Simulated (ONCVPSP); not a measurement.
# Carbon: generating and testing an ONCV potential

Aim: build the potential from the settings below, then test how well it stands in for the atom: other configurations, scattering, ghost states and the plane-wave cutoff that it needs.

The numbers are computed with ONCVPSP 4.0.1 (PBEsol, scalar-relativistic, spin-unpolarised reference atom).

## 1. The atom and the settings

The settings as typed:

| Quantity | Value |
| --- | --- |
| element | carbon (C, Z = 6) |
| type | optimised norm-conserving Vanderbilt (ONCV) |
| frozen core | [He] |
| valence charge | 4 |
| reference configuration | 2s1 2p3 |
| partial waves | 2s: rc 1.40 bohr, ncon 3, nbas 8, qcut 3.8 1/bohr, 3 projectors, debl 0.4 Ha; 2p: rc 2.05 bohr, ncon 4, nbas 7, qcut 6.2 1/bohr, 2 projectors, debl 0.7 Ha |
| local potential | polynomial inside 1.05 bohr (lpopt 5, dvloc0 0 Ha) |
| core correction | not asked for |

An earlier all-electron run gives the scale for the radii.

All-electron outer shells of the reference configuration (PBEsol, scalar-relativistic, ld1.x):

```
shell  level (eV)  outermost node (bohr)  outermost maximum (bohr)
   1s     -272.99                      –                      0.18
   2s      -14.11                   0.38                      1.22
   2p       -5.67                      –                      1.20
```

## 2. Generating the potential

File C.dat:

```
# ATOM AND REFERENCE CONFIGURATION
# atsym  z   nc   nv     iexc    psfile
  C 6.00    1    2  -116133      upf
#
#   n    l    f
    1    0    2.00
    2    0    1.00
    2    1    3.00
#
# PSEUDOPOTENTIAL AND OPTIMIZATION
# lmax
    1
#
#   l,   rc,      ep,       ncon, nbas, qcut
    0    1.40    0.00    3    8    3.80
    1    2.05    0.00    4    7    6.20
#
# LOCAL POTENTIAL
# lloc, lpopt,  rc(5),   dvloc0
    4    5    1.05    0.00
#
# VANDERBILT-KLEINMAN-BYLANDER PROJECTORs
# l, nproj, debl
    0    3    0.40
    1    2    0.70
#
# MODEL CORE CHARGE
# icmod, fcfact, rcfact
    0    0.00    0.00
#
# LOG DERIVATIVE ANALYSIS
# epsh1, epsh2, depsh
   -2.00    5.00    0.02
#
# OUTPUT GRID
# rlmax, drl
    6.00    0.01
#
# TEST CONFIGURATIONS
# ncnf
    4
# nvcnf
#   n    l    f
    2
    2    0    2.00
    2    1    2.00
#
    2
    2    0    2.00
    2    1    1.00
#
    2
    2    0    2.00
    2    1    0.00
#
    2
    2    0    2.00
    2    1    1.50
#
```

Started as:

```
$ oncvpsp.x < C.dat > C.out
```

The output, C.out (without the consistency checks and plot data):

```text
ONCVPSP  (Optimized Norm-Conservinng Vanderbilt PSeudopotential)
scalar-relativistic version 4.0.1

#   n    l    f        energy (Ha)
    1    0    2.00    -1.0032238E+01
    2    0    1.00    -5.1835365E-01
    2    1    3.00    -2.0829032E-01

Reference configufation results
  iterations    18
  all-electron total energy (Ha)   -3.72836880D+01

Begin loop to  construct optimized pseudo wave functions
and semi-local pseudopoentials for all angular momenta

WARNING wellstate: negative energy specified for n= 3 l=  0
WARNING scattering state with energy  0.25000000
WARNING will be used for the first projector

   Wellstate for l =  0  n =  3
     eigenvalue =   0.2500
     asymptotic potential =   0.7500
     half-point radius =  5.3149

   Wellstate for l =  0  n =  4
     eigenvalue =   0.6500
     asymptotic potential =   1.1500
     half-point radius =  6.5840

Calculating optimized projector #   1

 for l=   0

    Fraction of norm inside rc  0.467504
    Optimizing pswf for qcut=   3.79 a_B^-1,  ecut=   7.20 Ha
    Residual kinetic energy error=  3.46D-03 Ha

    Energy error per electron        Cutoff
         Ha          eV             Ha
         0.01000     0.27211        2.65
         0.00100     0.02721       28.73
         0.00010     0.00272      100.94

Calculating optimized projector #   2

 for l=   0

    Fraction of norm inside rc  0.100635
    Optimizing pswf for qcut=   3.79 a_B^-1,  ecut=   7.20 Ha
    Residual kinetic energy error=  1.50D-03 Ha

    Energy error per electron        Cutoff
         Ha          eV             Ha
         0.01000     0.27211        2.19
         0.00100     0.02721        8.28
         0.00010     0.00272       38.86
         0.00001     0.00027      138.75

Calculating optimized projector #   3

 for l=   0

    Fraction of norm inside rc  0.067075
    Optimizing pswf for qcut=   3.79 a_B^-1,  ecut=   7.20 Ha
    Residual kinetic energy error=  1.54D-03 Ha

    Energy error per electron        Cutoff
         Ha          eV             Ha
         0.01000     0.27211        2.38
         0.00100     0.02721        8.29
         0.00010     0.00272       23.49
         0.00001     0.00027      147.98

   Wellstate for l =  1  n =  3
     eigenvalue =   0.4917
     asymptotic potential =   0.9917
     half-point radius =  4.2315

Calculating optimized projector #   1

 for l=   1

    Fraction of norm inside rc  0.687661
    Optimizing pswf for qcut=   6.19 a_B^-1,  ecut=  19.18 Ha
    Residual kinetic energy error=  5.21D-06 Ha

    Energy error per electron        Cutoff
         Ha          eV             Ha
         0.01000     0.27211       10.06
         0.00100     0.02721       13.50
         0.00010     0.00272       16.11
         0.00001     0.00027       19.03

Calculating optimized projector #   2

 for l=   1

    Fraction of norm inside rc  0.201087
    Optimizing pswf for qcut=   6.19 a_B^-1,  ecut=  19.18 Ha
    Residual kinetic energy error=  2.19D-05 Ha

    Energy error per electron        Cutoff
         Ha          eV             Ha
         0.01000     0.27211       10.56
         0.00100     0.02721       14.44
         0.00010     0.00272       17.38
         0.00001     0.00027       21.10

Construct Vanderbilt / Kleinmman-Bylander projectors

B matrix Hermiticity error, ll=   0
   1   2    2.2742E-05
   1   3   -3.1449E-05
   2   3    6.1539E-06

  Orthonormal projector coefficients -1.1629E+02  7.1108E+00  2.4426E+00

B matrix Hermiticity error, ll=   1
   1   2    2.1139E-05

  Orthonormal projector coefficients -1.2569E+00 -6.1238E-01

Pseudoatom total energy   -4.996991

Diagnostic tests using Vanderbilt-Kleinman-Bylander pseudopotentials
  1 or more projectors used as specified by nproj input data

   l    rcore       rmatch      e in        delta e   norm test  slope test

   0   1.4018870   1.4444513  -0.5183536   0.0001406   1.0000766   1.0008788
   0   1.4018870   1.4444513   0.2500000   0.0002371   1.0001252   1.0001252
   0   1.4018870   1.4444513   0.6500000   0.0001977   1.0001594   1.0001594

   1   2.0558137   2.1182327  -0.2082903  -0.0000008   1.0000182   1.0000242
   1   2.0558137   2.1182327   0.4917097   0.0000007   1.0000569   1.0000569

 Testing for bound ghosts
   n   l    E NL Schr. Eq   E Basis Diag.   E Cutoff

       0                       -6.362138    176.78  WARNING - GHOST(-)
   1   0       -0.518213       -0.509974    176.78

   2   1       -0.208291       -0.206469     52.50

 Testing for highly-localized positive-energy ghosts
       l    <radius>/rc     E Basis Diag.   E Cutoff

Test configuration 0

   n   l     f        eae           eps        diff
   1   0  2.0000  -10.03223772
   2   0  1.0000   -0.51835365   -0.51821306    1.41D-04
   2   1  3.0000   -0.20829032   -0.20829114   -8.11D-07

    Total energies and differences
      AE_ref= -3.72836880D+01  AE_tst= -3.72836880D+01  dif=  0.00D+00
      PS_ref= -4.99699137D+00  PS_tst= -4.99699137D+00  dif= -8.88D-16
      PSP excitation error=  8.88D-16

Test configuration 1

   n   l     f        eae           eps        diff
   1   0  2.0000   -9.99747441
   2   0  2.0000   -0.50156560   -0.50047303    1.09D-03
   2   1  2.0000   -0.19233060   -0.19087624    1.45D-03

    Total energies and differences
      AE_ref= -3.72836880D+01  AE_tst= -3.75933575D+01  dif= -3.10D-01
      PS_ref= -4.99699137D+00  PS_tst= -5.30689680D+00  dif= -3.10D-01
      PSP excitation error=  2.36D-04

Test configuration 2

   n   l     f        eae           eps        diff
   1   0  2.0000  -10.54785737
   2   0  2.0000   -0.94151944   -0.93708657    4.43D-03
   2   1  1.0000   -0.62131130   -0.61286783    8.44D-03

    Total energies and differences
      AE_ref= -3.72836880D+01  AE_tst= -3.71968820D+01  dif=  8.68D-02
      PS_ref= -4.99699137D+00  PS_tst= -4.91466282D+00  dif=  8.23D-02
      PSP excitation error=  4.48D-03

Test configuration 3

   n   l     f        eae           eps        diff
   1   0  2.0000  -11.28617539
   2   0  2.0000   -1.47651988   -1.46220151    1.43D-02

    Total energies and differences
      AE_ref= -3.72836880D+01  AE_tst= -3.63142155D+01  dif=  9.69D-01
      PS_ref= -4.99699137D+00  PS_tst= -4.04887844D+00  dif=  9.48D-01
      PSP excitation error=  2.14D-02

Test configuration 4

   n   l     f        eae           eps        diff
   1   0  2.0000  -10.24752781
   2   0  2.0000   -0.70771968   -0.70543053    2.29D-03
   2   1  1.5000   -0.39134067   -0.38743684    3.90D-03

    Total energies and differences
      AE_ref= -3.72836880D+01  AE_tst= -3.74488371D+01  dif= -1.65D-01
      PS_ref= -4.99699137D+00  PS_tst= -5.16364414D+00  dif= -1.67D-01
      PSP excitation error=  1.50D-03
```

It took 2 s on 1 thread of Intel Xeon 6975P-C, shared host.

The projector energies used in the s channel were -0.518, 0.250, 0.650 Ha; the program set a typed value aside.

Partial waves on a coarse radial grid (AE all-electron, PS pseudo):

```csv
r (bohr),2p AE,2p PS,2s AE,2s PS
0.103,0.0501,0.0192,-0.3349,0.0913
0.205,0.1514,0.0735,-0.3072,0.1838
0.308,0.2653,0.1576,-0.1386,0.2756
0.410,0.3715,0.2600,0.0664,0.3608
0.513,0.4646,0.3715,0.2649,0.4413
0.615,0.5408,0.4789,0.4341,0.5180
0.718,0.6020,0.5751,0.5713,0.5905
0.820,0.6477,0.6515,0.6737,0.6526
0.923,0.6801,0.7065,0.7462,0.7034
1.025,0.7002,0.7390,0.7913,0.7448
1.128,0.7103,0.7520,0.8146,0.7807
1.230,0.7118,0.7493,0.8199,0.8057
1.332,0.7066,0.7358,0.8114,0.8098
1.435,0.6958,0.7155,0.7921,0.7920
1.538,0.6808,0.6921,0.7649,0.7649
1.640,0.6627,0.6680,0.7326,0.7325
1.743,0.6419,0.6438,0.6962,0.6962
1.845,0.6196,0.6200,0.6581,0.6581
1.948,0.5960,0.5960,0.6185,0.6186
2.050,0.5718,0.5718,0.5792,0.5792
2.153,0.5470,0.5470,0.5400,0.5401
2.255,0.5225,0.5224,0.5022,0.5022
2.358,0.4978,0.4978,0.4654,0.4654
2.460,0.4737,0.4737,0.4305,0.4305
2.562,0.4502,0.4502,0.3974,0.3974
2.665,0.4270,0.4270,0.3658,0.3658
```

## 3. The configuration tests of the same run

The tests as a table, with energies relative to 2s1 2p3.

```csv
valence configuration,charge,ΔE all-electron (eV),error AE − PS (meV)
2s2 2p2,0,-8.427,+6.4
2s2 2p1,+1,2.362,+122
2s2 2p0,+2,26.382,+582
2s2 2p1.5,+0.5,-4.494,+41
```

## 4. Does it scatter like the atom?

Taken from the files of the generation run. The phase is arctan(r·R′/R) of the radial function R, unwrapped, with energies in Ha. A pole is an energy at which the radial function vanishes at the test radius. The pseudo phase is shifted by a multiple of π to meet the all-electron one at the reference energy. Levels narrower than the energy grid can be missing from the poles. The last column is the largest difference on the grid between −0.5 and +0.5 Ha.

```tsv
channel	radius (bohr)	reference (Ha)	poles AE	poles PS	window around the reference with phases within 0.05 rad (Ha)	largest difference near zero (rad)
s	1.42	-0.52	1.65	1.65	the whole range	0.000
p	2.08	-0.21	0.24, 3.91	0.24, 3.93	the whole range	0.000
```

Phases (rad) along the scan:

```csv
E (Ha),s AE,s PS,p AE,p PS
-1.98,0.627,0.627,1.224,1.224
-1.62,0.320,0.321,1.161,1.161
-1.26,-0.123,-0.123,1.052,1.052
-0.90,-0.589,-0.588,0.809,0.809
-0.54,-0.930,-0.930,0.010,0.010
-0.18,-1.147,-1.147,-1.137,-1.137
0.18,-1.289,-1.288,-1.530,-1.530
0.54,-1.387,-1.387,-1.738,-1.738
0.90,-1.460,-1.460,-1.966,-1.966
1.26,-1.518,-1.518,-2.448,-2.448
1.62,-1.567,-1.567,-3.548,-3.548
1.98,-1.612,-1.612,-4.192,-4.191
2.34,-1.654,-1.654,-4.422,-4.421
2.70,-1.697,-1.697,-4.535,-4.534
3.06,-1.744,-1.744,-4.605,-4.604
3.42,-1.797,-1.797,-4.657,-4.655
3.78,-1.862,-1.862,-4.699,-4.696
4.14,-1.947,-1.948,-4.737,-4.734
4.50,-2.071,-2.071,-4.777,-4.771
4.86,-2.264,-2.265,-4.822,-4.812
```

## 5. Plane-wave cutoff and ghosts

Read off the output, the cutoffs (Ha) at which the residual kinetic energy of the hardest occupied pseudo-wave falls to 1 and 0.1 mHa per electron: 29 Ha and 101 Ha.

The program's own ghost test: GHOST(-) flagged for s at -173.1 eV; no localised positive-energy state flagged.

Cutoff (Ha) at which the first wave of each channel reaches a given error (Ha per electron):

```csv
error,s,p
1.0e-02,2.7,10.1
3.2e-03,7.5,11.9
1.0e-03,28.7,13.5
3.2e-04,85.7,15.0
1.0e-04,100.9,16.1
3.2e-05,137.9,17.3
```

## 6. Summary of results

```
                                                quantity                       value
  cutoffs for 1 and 0.1 mHa per electron, occupied waves            29 Ha and 101 Ha
                                            bound ghosts             s at -173.12 eV
                                          GHOST(+) flags          none at low energy
                            largest test error (AE − PS)       +582 meV, for 2s2 2p0
largest phase difference near zero energy, channels read                   0.000 rad
                 projector energies reset by the program  s: -0.518, 0.250, 0.650 Ha
```

In words: It has a bound ghost (s), a state that the atom doesn't have, and that rules the file out. By total energies transferability is poor: the largest error is 582 meV on 26.4 eV, for 2s2 2p0. The potential is of middling hardness: the looser tolerance needs 29 Ha. The tighter tolerance needs 101 Ha, and converged work needs a cutoff nearer that. At the looser tolerance the 2s wave is the slowest; 2p needs 14 Ha. Near zero energy the phases of the channels with partial waves agree within 0.001 rad. All of this concerns the isolated atom, not yet a solid.
